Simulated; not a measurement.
# GePbS2 (ordered alloy on rocksalt lattice): optics inputs, tried as typed, part 2 of 3

Aim: run 3 optics inputs for GePbS2 (ordered alloy on rocksalt lattice) as typed, and read from each log whether it ends well.

Plane waves, PAW; the settings change from run to run, as each input shows; no spin-orbit coupling unless a run is so named. The steps go on from the part before.

## Step 3: Run 2

Input file input.yaml:

```yaml
crystal:
  lattice:
    - [2.0046970688, 1.1574123923, 6.6252422554]
    - [-2.0046970688, 1.1574123923, 6.6252422554]
    - [0.0, -2.3148247846, 6.6252422554]
  atoms:
    - { symbol: Ge, position: [1.0, 0.0, 0.0] }
    - { symbol: Pb, position: [0.5, 0.5, 0.5] }
    - { symbol: S, position: [0.2589414227, 0.2589414227, 0.2589414227] }
    - { symbol: S, position: [0.7410585773, 0.7410585773, 0.7410585773] }
kpoints:
  mp_grid: { grid: [6, 6, 6] }
hamiltonian:
  xc: pbesol
scf:
  occupations: { method: fermi_dirac, width: 0.02 }
output:
  optics:
    e_range: [0, 10]
    de: 0.2
    sigma: 0.4
    scissors: 0
    scheme: fermi_dirac
    drude_damping: 0.02
    bands: { spectra_wanted_up_to: 10 }
  write_density: true
  write_potential: true
  elf: true
  volumetric_format: npy
```

Launch:

```bash
> dft run input.yaml --threads 4 --pin off --max-ram 3686MiB --backend cpu --events-out ev --progress --plain --runs-dir out
```

Log:

```text
Warning: RAYON_NUM_THREADS=4 ignored (pool sized by the plan → 4); use --threads N
basis.fft_grid_basis auto: the FFT boxes are laid along the combinations [[1, -1, 0], [0, 1, 0], [0, -1, 1]] of the cell's own vectors, 4.009, 7.018 and 4.009 Å long. The dense box has 27×48×27 points. Along the cell's own vectors, as sized, it would have 48×48×48, 3.16 times as many. Of the 12 symmetry operations that the crystal satisfies within crystal.symmetry.tolerance (time reversal apart; of a slab, those that keep its plane) the dense box along the cell's own vectors carries 12, and the one as laid loses 8 of those. basis.fft_grid_basis: typed keeps the cell's own vectors: state it where this run's energies or levels are differenced outside the engine with another run's, or held beside a run that keeps those vectors. Those combinations have planes normal to reciprocal vector 3, as the cell's own vectors have. Each planar average written beside output.write_density, output.write_potential has a row for each plane of the box: 27. The volumetric files lie along those combinations, not along the cell's own vectors: a cube or XSF file states them, and fields.json those of NumPy files.
Engine: dft, aarch64-unknown-linux-gnu
Pseudopotentials: kind: paw
Pseudopotential: Ge, paw, valence charge 14, recommended cutoff 420 eV (normal), Ge.paw
Pseudopotential: Pb, paw, valence charge 14, recommended cutoff 420 eV (normal), Pb.paw
Pseudopotential: S, paw, valence charge 6, recommended cutoff 420 eV (normal), S.paw
Functional definition: PBEsol
  exchange = pbesol_x
  correlation = pbesol_c
Crystal: 4 atoms, lattice volume = 92.234 Å³
Basis set: ecut = 420 eV, 1799 PW (Γ), FFT grids on a1−a2, a2, −a2+a3
Bands: 24, of which v1, the nominal top of the filled ones, is band 20 counted from 1 (19 counted from 0)
Symmetry: 12 space group operations
Space group: R-3m (ITA 166), of the structure as read, at distance tolerance 4.5e-5 Å
k-points: 32 of 216
Non-local potential: Ge, projectors of the file, l = 0: 2, l = 1: 2, l = 2: 3, l = 3: 1
Non-local potential: Pb, projectors of the file, l = 0: 2, l = 1: 2, l = 2: 2, l = 3: 2
Non-local potential: S, projectors of the file, l = 0: 2, l = 1: 2, l = 2: 2
PAW form: soft (Blöchl's): semilocal exchange-correlation on the pseudo side does not see the compensation charge
PAW frozen core: Ge, regenerated for the run's functional, and the local potential with it (the file was generated under x = pbe(κ = 0.804, μ = 0.2195149727645171), c = pbe(β = 0.06672455060314922))
PAW frozen core: Pb, regenerated for the run's functional, and the local potential with it (the file was generated under x = pbe(κ = 0.804, μ = 0.2195149727645171), c = pbe(β = 0.06672455060314922))
PAW frozen core: S, regenerated for the run's functional, and the local potential with it (the file was generated under x = pbe(κ = 0.804, μ = 0.2195149727645171), c = pbe(β = 0.06672455060314922))
PAW one-centre angular grid: Ge, 590 points (default); XC on 64 Gauss nodes
PAW one-centre angular grid: Pb, 590 points (default); XC on 64 Gauss nodes
PAW one-centre angular grid: S, 110 points (default); XC on 64 Gauss nodes
Initial density: superposition of atomic densities (neutral atoms: chi_scale 0, normalization atom), corrected by the library's trained network
Initial wavefunctions: pseudopotential atomic-orbital guess
Functional: x = pbesol(κ = 0.804, μ = 0.12345679012345678), c = pbesol(β = 0.046)
SCF iter   1: F=—  HF=-17779.737271 eV  |F-HF|=—  |Δ(HF+E_count)|=         —  Δρ=3.70e-3  dr2=2.17e-2  ethr=1.77e-3  ⟨swp⟩=6.7  Hψ=3637  notcnv=0
preconditioner: auto → Kerker (q_TF=auto, 2.374 Å⁻¹)  [metal: Δε(μ)=0.013 eV  Ē_g=12.063 eV  σ=0.020 eV  W_gap=0.16  n_scr=22 (ndim 8)  ℏωp=21.2 eV  f_vac=0.000  D(μ)=0.77/eV (n_scr^D=2)]
SCF iter   2: F=—  HF=-17779.729091 eV  |F-HF|=—  |Δ(HF+E_count)|=   8.18e-3  Δρ=1.61e-3  dr2=3.97e-3  ethr=5.43e-5  ⟨swp⟩=2.0  Hψ=1357  notcnv=0
SCF iter   3: F=—  HF=-17779.728080 eV  |F-HF|=—  |Δ(HF+E_count)|=   1.01e-3  Δρ=3.46e-4  dr2=1.21e-4  ethr=9.92e-6  ⟨swp⟩=2.3  Hψ=1174  notcnv=0
SCF iter   4: F=—  HF=-17779.728092 eV  |F-HF|=—  |Δ(HF+E_count)|=   1.22e-5  Δρ=1.57e-4  dr2=2.90e-5  ethr=3.03e-7  ⟨swp⟩=2.5  Hψ=1227  notcnv=0
SCF iter   5: F=—  HF=-17779.728103 eV  |F-HF|=—  |Δ(HF+E_count)|=   1.07e-5  Δρ=5.99e-5  dr2=3.98e-6  ethr=7.26e-8  ⟨swp⟩=2.1  Hψ=1345  notcnv=0
SCF iter   6: F=—  HF=-17779.728100 eV  |F-HF|=—  |Δ(HF+E_count)|=   3.22e-6  Δρ=2.34e-5  dr2=5.80e-7  ethr=9.95e-9  ⟨swp⟩=2.0  Hψ=1409  notcnv=0
SCF iter   7: F=—  HF=-17779.728100 eV  |F-HF|=—  |Δ(HF+E_count)|=   4.90e-7  Δρ=5.02e-6  dr2=2.05e-8  ethr=1.45e-9  ⟨swp⟩=2.0  Hψ=1404  notcnv=0
SCF iter   8: F=—  HF=-17779.728100 eV  |F-HF|=—  |Δ(HF+E_count)|=   2.88e-8  Δρ=8.73e-7  dr2=5.87e-10  ethr=5.13e-11  ⟨swp⟩=2.1  Hψ=1222  notcnv=0
SCF iter   9: F=—  HF=-17779.728100 eV  |F-HF|=—  |Δ(HF+E_count)|=  5.82e-10  Δρ=1.37e-7  dr2=2.32e-11  ethr=1.47e-12  ⟨swp⟩=2.0  Hψ=1060  notcnv=0
SCF iter  10: F=-17779.728100 eV  HF=-17779.728100 eV  |F-HF|=1.09e-11  |Δ(HF+E_count)|=  3.64e-12  Δρ=4.60e-8  dr2=4.40e-12  ethr=1.00e-12  ⟨swp⟩=3.0  Hψ=1665  notcnv=0
SCF 1 converged in 10 iterations: F = -17779.728100 eV  dr2 = 4.40e-12
NSCF: frozen V_eff on 32 k-points
Optics k sum: 0 of 32 k-points
[...]
output.optics: what the bands over the 49 summed would add to eps1, eps2 and the energy-loss function is held between a lower and an upper bound (6 Lanczos steps). eps1, eps2 and their loss function (loss_summed_bands) are given on every row as the summed bands alone make them. Along an axis, on a row where the two bounds hold the loss function to about 1 % of the greater of itself and 0.5 % of |1/eps|, its cell (loss_completed) is given, with the completed eps1 and eps2 that it is formed of (a cell that is left empty reads nan in the table and null in the record). The two bounds hold it so along every axis on all 50 rows up to 10.000 eV. The run works to bound the rows up to 10.000 eV and no higher ones: a peak of the loss function over that energy may be left empty with no warning. To have the run work for it, set output.optics.bands.spectra_wanted_up_to to a higher energy. perfect_screening_sum, loss_f_sum_n_eff and, beside carriers, perfect_screening_limit are those of loss_summed_bands: over the bounded function the two sums would run over rows that are not all bounded, and lack what the bands left out lay past the top of the energy grid. Bounded is said of the bands left out alone, which are those that the basis at basis.ecutwfc holds: it says nothing of that cutoff, of the k-point mesh, of what the sum inside its cells errs by (eps2_relative_error), of the factors of all_electron_strengths, nor of how far the SCF is converged. The bands left out are taken at the k-points, and what their mean over the points' cells stands off that by is in neither bound: the run's estimate of it, which the test of a row counts in, is 0.01 % of |eps| at the most among the values given; where the mean stood off by over 0.5 % the points' spread read 0.1 to 3 times that
SCF converged after 10 iterations
Free energy (F): -17779.728100 eV
Harris-Foulkes:  -17779.728100 eV  (|F-HF|=1.09e-11)
Internal energy: -17779.727297 eV  (E = F + TS)
E sigma→0 (E₀):  -17779.727699 eV
Entropy (-TS):   -0.000804 eV (-0.201 meV/atom)
Fermi energy:    8.444996 eV
--- Per-component energies (eV) ---
  E_band       = -201.182777
  E_kinetic    = 607.132771
  E_local      = -3752.861999  (includes V_loc(G=0)·N_el)
  E_nonlocal   = 823.773477
  E_hartree    = 1567.181895
  E_xc         = -485.583398
  E_vxc        = -370.939755  (∫ρ·V_xc dr)
  E_paw        = -13394.311073  (= ΣΔE_a)
  E_vpaw       = -642.651463  (= ΣTr[D̂ρ^β])
  E_aug_tail   = 0.000375  (compensation charges beyond the density's cutoff)
  E_ewald      = -3146.163296
  E_core_change = 1.103951  (= ΣΔE_core)
  E_smearing   = -0.000804  (= −TS)
  E_closure    = -0.000000  (closes the sum)
  Σ components = -17779.728100   (vs F -17779.728100, Δ=0.00e0)
--- Band table (eV; the first three rows and the last of 32) ---
  k-point 0: bands = ["-16.5030", "-16.5019", "-16.5019", "-16.4980", "-16.4980", "-8.6129", "-8.6129", "-8.5819", "-8.5483", "-8.5483", "-5.8053", "-4.3194", "-0.8968", "2.7976", "6.0016", "6.0247", "6.0247", "6.3025", "6.3025", "8.4142", "8.5858", "9.8400", "9.8400", "13.2351"]
  k-point 1: bands = ["-16.5032", "-16.5022", "-16.5016", "-16.4981", "-16.4971", "-8.6267", "-8.5940", "-8.5713", "-8.5650", "-8.5508", "-5.5598", "-4.1936", "-0.6162", "1.9494", "4.6759", "5.6651", "5.9430", "6.0909", "6.8196", "7.3119", "9.7649", "10.4615", "10.9667", "11.8863"]
  k-point 2: bands = ["-16.5055", "-16.5016", "-16.5013", "-16.4978", "-16.4948", "-8.6669", "-8.5941", "-8.5667", "-8.5449", "-8.5408", "-4.8953", "-3.9812", "-0.1196", "0.7016", "3.2942", "5.1459", "5.4702", "5.6926", "6.1801", "6.8499", "10.1420", "10.9764", "11.4538", "12.0740"]
  k-point 31: bands = ["-16.5030", "-16.5019", "-16.5019", "-16.4980", "-16.4980", "-8.6129", "-8.6129", "-8.5805", "-8.5483", "-8.5483", "-5.3688", "-5.0694", "0.4652", "1.2911", "6.1110", "6.1110", "6.1383", "6.1383", "6.8357", "7.5896", "10.0782", "10.7201", "10.7201", "11.1398"]
```

Wall time 60 s (4 threads of Arm Neoverse V1, shared host); peak memory 0.91 GiB.

optics.tsv begins:

```
# eps2_relative_error = 0.0010
# drude_weight_relative_error = 0.2474
# drude_damping_ev = 2e-2
# drude_plasma_energy_squared_ev2(xx yy zz xy xz yz) = 0.023121 0.023121 0.012959 0.000000 0.000000 0.000000
# drude_plasma_energy_ev(xx yy zz) = 0.152057 0.152057 0.113839
# f_sum_n_eff(xx yy zz) = 22.618537 22.618537 22.663157 of n_electrons = 40.000000
# n_bands = 49
# n_bands_set_by = photon_energy
# valid_up_to_ev = 15.357071
```

The dielectric function from optics.tsv (yy equals xx), one row in 4 (narrow peaks fall between the rows):

```
E (eV)  ε₂ xx  ε₂ zz  ε₁ xx  ε₁ zz
  0.20   1.96   2.05  27.75  29.53
  1.00   9.82  11.04  27.79  29.42
  1.80  21.22  23.71  23.99  24.01
  2.60  29.05  30.30   8.83   6.81
  3.40  21.55  20.68  -4.97  -6.60
  4.20  11.88  10.74  -7.60  -7.85
  5.00   6.36   5.63  -5.87  -5.49
  5.80   3.93   3.79  -3.67  -3.06
  6.60   3.14   3.41  -1.90  -1.64
  7.40   3.39   3.54  -1.12  -1.12
  8.20   3.42   3.53  -1.24  -1.30
  9.00   3.03   3.02  -1.56  -1.65
  9.80   2.40   2.35  -1.63  -1.62
```

Tallest peaks of ε₂ (mean of the periodic axes): 29.5 at 2.60 eV.

[end of part 2 of 3]
